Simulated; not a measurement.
# Nb: one candidate structure

Where does Nb go from the start given, simple hexagonal type (P6/mmm, No. 191)?

Method: DFT PBE, scalar-relativistic, plane waves, PAW.

3 further runs of the same task are left out: 3 set aside as unsound or not needed.

## Step 1: Starting point

It takes space group P6/mmm (No. 191, hexagonal). The conventional cell has a = 2.841 Å, b = 2.841 Å, c = 2.655 Å, α = 90.00°, β = 90.00°, γ = 120.00°. Nb (site symmetry 6/mmm) has 8 Nb at 2.65 to 2.84 Å as nearest neighbours.

Structure file:

```cif
data_structure
_symmetry_space_group_name_H-M 'P 1'
_symmetry_Int_Tables_number 1
_cell_length_a 2.8411
_cell_length_b 2.8411
_cell_length_c 2.6547
_cell_angle_alpha 90.000
_cell_angle_beta 90.000
_cell_angle_gamma 120.000
_cell_volume 18.56
loop_
_atom_site_label
_atom_site_type_symbol
_atom_site_fract_x
_atom_site_fract_y
_atom_site_fract_z
_atom_site_occupancy
Nb1 Nb 0.00000 0.00000 0.00000 1
```

## Step 2: Quick check of gap, pressure and forces

The input, input.yaml:

```yaml
crystal:
  lattice:
    - [2.8410979304, 0.0, 0.0]
    - [-1.4205489652, 2.4604629824, 0.0]
    - [0.0, 0.0, 2.6546508788]
  atoms:
    - { symbol: Nb, position: [0.0, 0.0, 0.0] }
basis:
  ecutwfc: 420
kpoints:
  mp_grid: { grid: [9, 9, 6] }
hamiltonian:
  xc: pbe
scf:
  occupations: { method: gaussian, width: 0.1 }
  lower_state_search: "off"
output:
  forces: true
  stress: true
  eigenvalues: true
```

The program printed, cut to the lines that bear on the results:

```text
Warning: RAYON_NUM_THREADS=1 ignored (pool sized by the plan → 1); use --threads N
[...]
Pseudopotentials: kind: paw
Pseudopotential: Nb, paw, valence charge 13, recommended cutoff 420 eV (normal), Nb.paw
Functional definition: PBE
[...]
Crystal: 1 atoms, lattice volume = 18.557 Å³
Basis set: ecut = 420 eV, 393 PW (Γ), exchange–correlation on 40×40×36 points (8 copies of the dense FFT grid, shifted against one another)
Bands: 11, of which v1, the nominal top of the filled ones, is band 7 counted from 1 (6 counted from 0)
Symmetry: 24 space group operations
Space group: P6/mmm (ITA 191), of the structure as read, at distance tolerance 2.6e-5 Å
k-points: 48 of 486
[...]
SCF iter   1: F=—  HF=-4551.650446 eV  |F-HF|=—  |Δ(HF+E_count)|=         —  Δρ=1.47e-2  dr2=3.53e-2  ethr=1.77e-3  ⟨swp⟩=5.0  Hψ=3026  notcnv=0
[...]
SCF iter   6: F=-4551.638345 eV  HF=-4551.638345 eV  |F-HF|=3.75e-10  |Δ(HF+E_count)|=   8.41e-7  Δρ=6.26e-6  dr2=2.55e-9  ethr=7.69e-10  ⟨swp⟩=4.2  Hψ=2365  notcnv=0
[...]
SCF converged after 6 iterations
Free energy (F): -4551.638345 eV
[...]
E sigma→0 (E₀):  -4551.635787 eV
Entropy (-TS):   -0.005115 eV (-5.115 meV/atom)
Fermi energy:    17.415747 eV
[...]
--- Forces (eV/Å), atoms counted from 1 ---
  atom   1  Nb     0.00000000    -0.00000000     0.00000000
[...]
--- Stress (GPa, compression-positive) ---
        6.271690       0.000000       0.000000
       -0.000000       6.271690       0.000000
        0.000000       0.000000      11.434192
  P = ⅓ Tr σ = 7.9925 GPa (79.925 kbar)
--- Band table (eV; the first three rows and the last of 48) ---
  k-point 0: bands = ["-37.2454", "-12.5475", "-12.5475", "-12.3626", "11.4433", "14.4097", "17.6116", "17.6116", "22.8780", "22.8780", "29.4532"]
[...]
```

It took 0.66 s on 1 thread of an x86-64 CPU, shared host; peak memory 0.32 GiB.

Read-out: pressure 8.0 GPa, largest force 0.00 eV/Å, gap on this mesh none (metal). Stress or forces are large, so a loose relaxation on a coarse mesh comes first.

## Step 3: A loose first relaxation

Edit input.yaml of step 2 so:

```diff
@@ -20 +20,6 @@
   eigenvalues: true
+relax:
+  adjacent_minimum: "off"
+  f_tol: 0.04
+  max_steps: 70
+  cell: { stress_tol: 0.4 }
```

The program printed:

```text
Warning: RAYON_NUM_THREADS=1 ignored (pool sized by the plan → 1); use --threads N
Engine: dft, x86_64-unknown-linux-gnu
Pseudopotentials: kind: paw
Pseudopotential: Nb, paw, valence charge 13, recommended cutoff 420 eV (normal), Nb.paw
Functional definition: PBE
  parameter kappa = 0.804
  parameter beta = 0.06672455060314922
  exchange = pbe_x(kappa = kappa, mu = beta*pi^2/3)
  correlation = pbe_c(beta = beta)
Crystal: 1 atoms, lattice volume = 18.557 Å³
Basis set: ecut = 420 eV, 393 PW (Γ), exchange–correlation on 40×40×36 points (8 copies of the dense FFT grid, shifted against one another)
Bands: 11, of which v1, the nominal top of the filled ones, is band 7 counted from 1 (6 counted from 0)
Symmetry: 24 space group operations
Space group: P6/mmm (ITA 191), of the structure as read, at distance tolerance 2.6e-5 Å
k-points: 48 of 486
Non-local potential: Nb, projectors of the file, l = 0: 3, l = 1: 2, l = 2: 2, l = 3: 1
PAW form: soft (Blöchl's): semilocal exchange-correlation on the pseudo side does not see the compensation charge
PAW one-centre angular grid: Nb, 590 points (default); XC on 64 Gauss nodes
Initial density: superposition of atomic densities (neutral atoms: chi_scale 0, normalization atom), corrected by the library's trained network
Initial wavefunctions: pseudopotential atomic-orbital guess
Functional: x = pbe(κ = 0.804, μ = 0.2195149727645171), c = pbe(β = 0.06672455060314922)
SCF iter   1: F=—  HF=-4551.650446 eV  |F-HF|=—  |Δ(HF+E_count)|=         —  Δρ=1.47e-2  dr2=3.53e-2  ethr=1.77e-3  ⟨swp⟩=5.0  Hψ=3026  notcnv=0
preconditioner: auto → none  [metal: Δε(μ)=0.012 eV  Ē_g=7.257 eV  σ=0.100 eV  W_gap=0.07  n_scr=8 (ndim 8)  ℏωp=19.3 eV  f_vac=0.000  D(μ)=0.82/eV (n_scr^D=8)  sad-step TF]
SCF iter   2: F=—  HF=-4551.642570 eV  |F-HF|=—  |Δ(HF+E_count)|=   7.88e-3  Δρ=8.98e-3  dr2=1.35e-2  ethr=2.72e-4  ⟨swp⟩=1.0  Hψ=912  notcnv=0
SCF iter   3: F=—  HF=-4551.638362 eV  |F-HF|=—  |Δ(HF+E_count)|=   4.21e-3  Δρ=1.03e-3  dr2=1.07e-4  ethr=1.04e-4  ⟨swp⟩=2.5  Hψ=775  notcnv=0
SCF iter   4: F=—  HF=-4551.638342 eV  |F-HF|=—  |Δ(HF+E_count)|=   1.94e-5  Δρ=3.14e-4  dr2=1.85e-5  ethr=8.22e-7  ⟨swp⟩=2.4  Hψ=806  notcnv=0
SCF iter   5: F=—  HF=-4551.638346 eV  |F-HF|=—  |Δ(HF+E_count)|=   3.76e-6  Δρ=1.21e-4  dr2=2.62e-6  ethr=1.42e-7  ⟨swp⟩=2.2  Hψ=702  notcnv=0
SCF iter   6: F=-4551.638345 eV  HF=-4551.638345 eV  |F-HF|=3.75e-10  |Δ(HF+E_count)|=   8.41e-7  Δρ=6.26e-6  dr2=2.55e-9  ethr=7.69e-10  ⟨swp⟩=4.2  Hψ=2365  notcnv=0
SCF 1 converged in 6 iterations: F = -4551.638345 eV  dr2 = 2.55e-9
relax step   1: F+E_penalty+E_count = -4551.63834500 eV  Δ(F+E_penalty+E_count) = +0.000e0 eV  max|allowed force component| = 0.000e0 eV/Å  Δτ_max = 0.0000 Å  P = +7.993 GPa  Ω = 18.557 Å³  (6 SCF iters, dr2 threshold 1.00e-7 eV, accepted)
Crystal: 1 atoms, lattice volume = 20.987 Å³
Basis set: ecut = 420 eV, 405 PW (Γ), exchange–correlation on 40×40×36 points (8 copies of the dense FFT grid, shifted against one another)
Initial density: handed on by an earlier stage of this run
Initial wavefunctions: those handed on with the density
iter 1 solved again at ethr=2.48e-5 eV; its pass at ethr=3.10e-3 eV (dr2=3.22e-3 eV) is discarded
SCF iter   1: F=—  HF=-4551.618190 eV  |F-HF|=—  |Δ(HF+E_count)|=         —  Δρ=5.32e-3  dr2=3.22e-3  ethr=2.48e-5  ⟨swp⟩=1.0  Hψ=4041  notcnv=0
preconditioner: auto → none  [metal: Δε(μ)=0.055 eV  Ē_g=6.396 eV  σ=0.100 eV  W_gap=0.30  n_scr=8 (ndim 8)  ℏωp=18.1 eV  f_vac=0.000  D(μ)=0.92/eV (n_scr^D=8)]
SCF iter   2: F=—  HF=-4551.618602 eV  |F-HF|=—  |Δ(HF+E_count)|=   4.12e-4  Δρ=2.41e-3  dr2=4.70e-4  ethr=2.48e-5  ⟨swp⟩=2.0  Hψ=748  notcnv=0
SCF iter   3: F=—  HF=-4551.618938 eV  |F-HF|=—  |Δ(HF+E_count)|=   3.36e-4  Δρ=6.20e-4  dr2=3.29e-5  ethr=3.62e-6  ⟨swp⟩=1.2  Hψ=547  notcnv=0
SCF iter   4: F=—  HF=-4551.618967 eV  |F-HF|=—  |Δ(HF+E_count)|=   2.91e-5  Δρ=7.47e-5  dr2=6.06e-7  ethr=2.53e-7  ⟨swp⟩=2.5  Hψ=760  notcnv=0
SCF iter   5: F=-4551.618967 eV  HF=-4551.618967 eV  |F-HF|=1.26e-9  |Δ(HF+E_count)|=   2.59e-8  Δρ=1.70e-5  dr2=2.39e-8  ethr=7.69e-10  ⟨swp⟩=5.0  Hψ=2538  notcnv=0
SCF 2 converged in 5 iterations: F = -4551.618967 eV  dr2 = 2.39e-8
relax step   2: F+E_penalty+E_count = -4551.61896716 eV  Δ(F+E_penalty+E_count) = +1.938e-2 eV  max|allowed force component| = 0.000e0 eV/Å  Δτ_max = 0.0000 Å  P = -9.089 GPa  Ω = 20.987 Å³  energy of the carried Pulay correction = -4.222e-4 eV  (5 SCF iters, dr2 threshold 1.00e-7 eV, rejected (line search))
Crystal: 1 atoms, lattice volume = 19.543 Å³
iter 1 solved again at ethr=5.17e-6 eV; its pass at ethr=3.10e-3 eV (dr2=6.72e-4 eV) is discarded
SCF iter   1: F=—  HF=-4551.662967 eV  |F-HF|=—  |Δ(HF+E_count)|=         —  Δρ=2.96e-3  dr2=7.53e-4  ethr=5.17e-6  ⟨swp⟩=1.5  Hψ=4064  notcnv=0
preconditioner: auto → none  [metal: Δε(μ)=0.062 eV  Ē_g=6.878 eV  σ=0.100 eV  W_gap=0.34  n_scr=8 (ndim 8)  ℏωp=18.8 eV  f_vac=0.000  D(μ)=1.02/eV (n_scr^D=8)]
SCF iter   2: F=—  HF=-4551.663162 eV  |F-HF|=—  |Δ(HF+E_count)|=   1.95e-4  Δρ=1.40e-3  dr2=1.39e-4  ethr=5.17e-6  ⟨swp⟩=1.9  Hψ=718  notcnv=0
SCF iter   3: F=—  HF=-4551.663264 eV  |F-HF|=—  |Δ(HF+E_count)|=   1.02e-4  Δρ=3.00e-4  dr2=8.36e-6  ethr=1.07e-6  ⟨swp⟩=1.3  Hψ=568  notcnv=0
SCF iter   4: F=—  HF=-4551.663279 eV  |F-HF|=—  |Δ(HF+E_count)|=   1.49e-5  Δρ=3.09e-5  dr2=6.85e-8  ethr=6.43e-8  ⟨swp⟩=3.0  Hψ=845  notcnv=0
SCF iter   5: F=—  HF=-4551.663278 eV  |F-HF|=—  |Δ(HF+E_count)|=   9.45e-7  Δρ=6.04e-6  dr2=3.59e-9  ethr=5.27e-10  ⟨swp⟩=2.6  Hψ=852  notcnv=0
SCF iter   6: F=-4551.663278 eV  HF=-4551.663278 eV  |F-HF|=9.09e-12  |Δ(HF+E_count)|=  1.88e-10  Δρ=3.84e-7  dr2=2.65e-11  ethr=4.92e-12  ⟨swp⟩=4.0  Hψ=1560  notcnv=0
SCF 3 converged in 6 iterations: F = -4551.663278 eV  dr2 = 2.65e-11
relax step   3: F+E_penalty+E_count = -4551.66327788 eV  Δ(F+E_penalty+E_count) = -2.493e-2 eV  max|allowed force component| = 0.000e0 eV/Å  Δτ_max = 0.0000 Å  P = -0.180 GPa  Ω = 19.543 Å³  energy of the carried Pulay correction = -1.780e-4 eV  (6 SCF iters, accepted)
Basis set: ecut = 420 eV, 393 PW (Γ), exchange–correlation on 40×40×40 points (8 copies of the dense FFT grid, shifted against one another)
Initial wavefunctions: pseudopotential atomic-orbital guess (no wavefunctions were taken with the density)
iter 1 solved again at ethr=2.43e-8 eV; its pass at ethr=3.10e-3 eV (dr2=3.15e-6 eV) is discarded
SCF iter   1: F=—  HF=-4551.663463 eV  |F-HF|=—  |Δ(HF+E_count)|=         —  Δρ=1.02e-4  dr2=1.85e-7  ethr=2.43e-8  ⟨swp⟩=3.1  Hψ=4602  notcnv=0
preconditioner: auto → none  [metal: Δε(μ)=0.070 eV  Ē_g=6.882 eV  σ=0.100 eV  W_gap=0.38  n_scr=8 (ndim 8)  ℏωp=18.8 eV  f_vac=0.000  D(μ)=1.04/eV (n_scr^D=8)]
SCF iter   2: F=—  HF=-4551.663461 eV  |F-HF|=—  |Δ(HF+E_count)|=   1.92e-6  Δρ=5.02e-5  dr2=3.91e-8  ethr=1.42e-9  ⟨swp⟩=2.0  Hψ=797  notcnv=0
SCF iter   3: F=—  HF=-4551.663461 eV  |F-HF|=—  |Δ(HF+E_count)|=   5.26e-7  Δρ=4.26e-6  dr2=1.01e-9  ethr=3.01e-10  ⟨swp⟩=2.5  Hψ=847  notcnv=0
SCF iter   4: F=-4551.663461 eV  HF=-4551.663461 eV  |F-HF|=1.57e-10  |Δ(HF+E_count)|=   3.17e-9  Δρ=1.16e-6  dr2=5.56e-11  ethr=4.92e-12  ⟨swp⟩=4.2  Hψ=1594  notcnv=0
SCF 4 converged in 4 iterations: F = -4551.663461 eV  dr2 = 5.56e-11
relax step   4: F+E_penalty+E_count = -4551.66346126 eV  Δ(F+E_penalty+E_count) = -1.834e-4 eV  max|allowed force component| = 0.000e0 eV/Å  Δτ_max = 0.0000 Å  P = -0.180 GPa  Ω = 19.543 Å³  stress off target by 3.54e-1 GPa  SCF on the basis re-selected at this cell (its energy is not comparable with the rows above)  (4 SCF iters)
basis re-selected at this cell: Δ(F+E_penalty+E_count) = -1.834e-4 eV, ΔP = +0.001 GPa vs the last step (what re-selecting the basis moved, of the pressure what is left beyond the Pulay correction that the steps carried, after the strain that the cell walked since its last selection, with what the two solves' SCF thresholds leave and, on support functions, any second-order correction that the steps lacked; it is no measure of the basis error at this ecutwfc). The dense FFT grid was sized anew with the basis: this SCF ran on 20×20×20 points, the steps before it on 20×20×18, so part of this shift can come from that change (see relax.cell in the input reference). This SCF's stress stands 3.54e-1 GPa from its target on what of the cell is left free (relax.cell.stress_tol is 4.00e-1 GPa) and its largest allowed force component is 0.00e0 eV/Å (relax.f_tol is 4.00e-2 eV/Å): within both
SCF converged after 4 iterations
Free energy (F): -4551.663461 eV
Harris-Foulkes:  -4551.663461 eV  (|F-HF|=1.57e-10)
Internal energy: -4551.658269 eV  (E = F + TS)
E sigma→0 (E₀):  -4551.660865 eV
Entropy (-TS):   -0.005192 eV (-5.192 meV/atom)
Fermi energy:    16.404815 eV
--- Per-component energies (eV) ---
  E_band       = -89.006339
  E_kinetic    = 394.416323
  E_local      = -767.940358  (includes V_loc(G=0)·N_el)
  E_nonlocal   = 120.693810
  E_hartree    = 242.069445
  E_xc         = -175.100514
  E_vxc        = -212.358573  (∫ρ·V_xc dr)
  E_paw        = -3073.643184  (= ΣΔE_a)
  E_vpaw       = -107.956341  (= ΣTr[D̂ρ^β])
  E_aug_tail   = 0.000007  (compensation charges beyond the density's cutoff)
  E_ewald      = -1292.153798
  E_smearing   = -0.005192  (= −TS)
  E_closure    = 0.000000  (closes the sum)
  Σ components = -4551.663461   (vs F -4551.663461, Δ=0.00e0)
--- Forces (eV/Å), atoms counted from 1 ---
  atom   1  Nb    -0.00000000    -0.00000000     0.00000000
  max |Σ_I F_I| component: 8.22e-33 eV/Å
--- Stress (GPa, compression-positive) ---
       -0.353835      -0.000000       0.000000
       -0.000000      -0.353835       0.000000
        0.000000       0.000000       0.168971
  P = ⅓ Tr σ = -0.1796 GPa (-1.796 kbar)
--- Band table (eV; the first three rows and the last of 48) ---
  k-point 0: bands = ["-38.3158", "-13.7084", "-13.7084", "-13.5859", "10.5270", "13.5889", "16.6230", "16.6230", "21.4768", "21.4768", "28.4110"]
  k-point 1: bands = ["-38.2700", "-13.9671", "-13.6762", "-13.6762", "11.2086", "14.4587", "16.7954", "16.7954", "20.5453", "20.5453", "28.1336"]
  k-point 2: bands = ["-38.1768", "-14.6815", "-13.6112", "-13.6112", "12.6005", "16.2458", "17.1671", "17.1671", "19.0831", "19.0831", "25.9013"]
  k-point 47: bands = ["-37.9171", "-14.7458", "-14.4125", "-14.4125", "13.9338", "13.9338", "17.1625", "17.1625", "22.3870", "26.3467", "30.4952"]
--- Relaxed structure (3 steps of the walk, 2 accepted, 1 SCFs on fresh bases) ---
  F+E_penalty+E_count = -4551.66346126 eV   max|allowed force component| = 0.000e0 eV/Å   (the final SCF, on the basis selected at the relaxed cell)
  cell:  # Å, volume = 19.5433 Å³
    - [2.8816655957857695, -6.889197209634203e-34, -2.755678883853681e-34]
    - [-1.4408327978928848, 2.495595611162096, -2.2018924352076123e-34]
    - [0.0, -3.8622561857443565e-34, 2.717568193058294]
  atoms:
    - { symbol: Nb, position: [0.0, 0.0, 0.0] }
```

Run time: 2.5 s. Hardware: 1 thread of an x86-64 CPU, shared host; peak memory 0.33 GiB.

The steps of the relaxation:

```
step  energy from step 1 (eV/cell)  largest force component (eV/Å)  pressure (GPa)  volume (Å³)
   1                        0.0000                          0.0000            7.99        18.56
   2                        0.0194                          0.0000           -9.09        20.99
   3                       -0.0249                          0.0000           -0.18        19.54
   4                       -0.0251                          0.0000           -0.18        19.54
```

Step 1 is the start. Step 4 repeats the geometry before it on a plane-wave basis chosen anew for that cell, so its energy need not be comparable with the rows above. The walk judges its steps with a correction for the finite basis (Pulay term) that this column leaves out, so accepted steps can climb here and lower ones be refused.

|  | before | after | change |
| --- | --- | --- | --- |
| a (Å) | 2.841 | 2.882 | +1.4 % |
| b (Å) | 2.841 | 2.882 | +1.4 % |
| c (Å) | 2.655 | 2.718 | +2.4 % |
| volume (Å³/atom) | 18.56 | 19.54 | +5.3 % |
| shortest distance (Å) | 2.655 | 2.718 | +2.4 % |
| space group (0.01 Å) | P6/mmm | P6/mmm | same |

Forces and stress were held to the start's 24 operations: a distortion of lower symmetry was not tested.

[end of part 1 of 2]
